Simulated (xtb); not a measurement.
# CH4FGe (SMILES [CH2][GeH2][F]) at GFN2-xTB

Aim: a geometry optimisation of CH4FGe. 

The calculation is run with xtb 6.7.1.

1 further run of the same task is left out (set aside as unsound or not needed).

## 1. The system as given

CH4FGe: 7 atoms, total charge 0, spin state doublet. SMILES: `[CH2][GeH2][F]`. All atoms were displaced at random from a relaxed shape. The run starts from this shape.

Bond lengths: C1–Ge2 1.859 Å, Ge2–F3 1.815 Å, C1–H4 0.956 Å, C1–H5 1.186 Å, Ge2–H6 1.402 Å, Ge2–H7 1.360 Å. Angles: C1–Ge2–F3 105.1°, C1–Ge2–H6 120.6°, C1–Ge2–H7 117.6°, F3–Ge2–H6 101.3°, F3–Ge2–H7 94.6°, Ge2–C1–H4 120.1°, Ge2–C1–H5 115.4°, H6–Ge2–H7 112.0°, H4–C1–H5 121.7°.

## 2. A structure relaxation at GFN2-xTB

xtb.inp reads:

```
$chrg 0
$spin 1
$end
```

mol.xyz reads:

```xyz
7
start
C     -0.87024000     0.16265000    -0.73741000
Ge     0.64439000     0.03772000     0.33254000
F      0.37999000    -1.43747000     1.35608000
H     -1.00781000    -0.46084000    -1.44916000
H     -1.76365000     0.79767000    -0.28392000
H      0.90946000     1.00645000     1.31122000
H      1.78423000    -0.43009000    -0.24234000
```

Run with:

```
$ xtb mol.xyz -I xtb.inp --gfn 2 --opt crude | tee out.txt
```

Output:

```text
* xtb version 6.7.1
[...]
          :  # basis functions                  22          :
[...]
          :  # electrons                        19          :
[...]
          :  Hamiltonian                  GFN2-xTB          :
[...]
          :  net charge                          0          :
          :  unpaired electrons                  1          :
[...]
   *** convergence criteria satisfied after 11 iterations ***
[...]
   *** GEOMETRY OPTIMIZATION CONVERGED AFTER 4 ITERATIONS ***
[...]
   *** convergence criteria satisfied after 3 iterations ***
[...]
         ::                     SUMMARY                     ::
         :::::::::::::::::::::::::::::::::::::::::::::::::::::
         :: total energy             -10.783584529555 Eh    ::
         :: gradient norm              0.009231649946 Eh/a0 ::
         :: HOMO-LUMO gap              6.353536440501 eV    ::
         ::.................................................::
         :: SCC energy               -10.845402151665 Eh    ::
         :: -> isotropic ES            0.011612416498 Eh    ::
         :: -> anisotropic ES          0.000210524948 Eh    ::
         :: -> anisotropic XC          0.003727256518 Eh    ::
         :: -> dispersion             -0.002565855291 Eh    ::
         :: repulsion energy           0.061817622110 Eh    ::
         :: add. restraining           0.000000000000 Eh    ::
         :: total charge               0.000000000000 e     ::
         :::::::::::::::::::::::::::::::::::::::::::::::::::::
[...]
        10        1.0000           -0.3751584             -10.2086 (HOMO)
        11                         -0.1416702              -3.8550 (LUMO)
[...]
     #   Z          covCN         q      C6AA      α(0)
     1   6 C        2.746    -0.112    30.805     9.088
     2  32 Ge       3.487     0.226   169.904    23.544
     3   9 F        0.713    -0.287    12.187     4.122
     4   1 H        0.925     0.077     2.015     2.220
     5   1 H        0.925     0.076     2.023     2.224
     6   1 H        0.939     0.010     2.895     2.660
     7   1 H        0.939     0.011     2.868     2.648
[...]
     #   Z sym  total        # sym  WBO       # sym  WBO       # sym  WBO
 ---------------------------------------------------------------------------
     1   6 C    3.183 --     2 Ge   1.052     5 H    0.964     4 H    0.963
     2  32 Ge   3.818 --     3 F    1.073     1 C    1.052     6 H    0.822
                             7 H    0.820
     3   9 F    1.200 --     2 Ge   1.073
     4   1 H    0.994 --     1 C    0.963
     5   1 H    0.994 --     1 C    0.964
     6   1 H    1.000 --     2 Ge   0.822
     7   1 H    1.000 --     2 Ge   0.820
 ---------------------------------------------------------------------------
[...]
molecular dipole:
                 x           y           z       tot (Debye)
 q only:       -0.090       0.806      -0.736
   full:       -0.160       0.899      -0.860       3.188
molecular quadrupole (traceless):
[...]
          | TOTAL ENERGY              -10.783584529555 Eh   |
          | GRADIENT NORM               0.009231649946 Eh/α |
          | HOMO-LUMO GAP               6.353536440501 eV   |
           -------------------------------------------------
[...]
```

Standard error:

```text
normal termination of xtb
```

Wall time 0.042 s (1 thread of Intel Xeon Platinum 8375C at 2.90GHz (Ice Lake), shared host).

Steps, from the record of the run:

```csv
step,energy from the first frame kept (eV)
0,0.0000
1,-0.7524
2,-0.8397
3,-0.8469
```

After the run. Bond lengths: C1–Ge2 1.908 Å, Ge2–F3 1.781 Å, C1–H4 1.082 Å, C1–H5 1.082 Å, Ge2–H6 1.494 Å, Ge2–H7 1.494 Å. Angles: C1–Ge2–F3 105.7°, C1–Ge2–H6 115.2°, C1–Ge2–H7 115.7°, F3–Ge2–H6 101.8°, F3–Ge2–H7 100.9°, Ge2–C1–H4 121.6°, Ge2–C1–H5 123.4°, H6–Ge2–H7 114.8°, H4–C1–H5 115.0°.

## 3. Outcome

At GFN2-xTB:

```
                      quantity         value
       total energy at the end  -10.78358 Eh
                 dipole moment        3.19 D
   HOMO energy (partly filled)     -10.21 eV
                   LUMO energy      -3.85 eV
             dispersion energy  -6.74 kJ/mol
mean polarisability (D4 model)    46.5 bohr³
```

**Reading.** At the final geometry: Bond lengths: C1–Ge2 1.908 Å, Ge2–F3 1.781 Å, C1–H4 1.082 Å, C1–H5 1.082 Å, Ge2–H6 1.494 Å, Ge2–H7 1.494 Å. Angles: C1–Ge2–F3 105.7°, C1–Ge2–H6 115.2°, C1–Ge2–H7 115.7°, F3–Ge2–H6 101.8°, F3–Ge2–H7 100.9°, Ge2–C1–H4 121.6°, Ge2–C1–H5 123.4°, H6–Ge2–H7 114.8°, H4–C1–H5 115.0°. The optimisation took 4 steps and changed the energy by -0.847 eV. Mulliken charges run from -0.29 on F3 to +0.23 on Ge2.
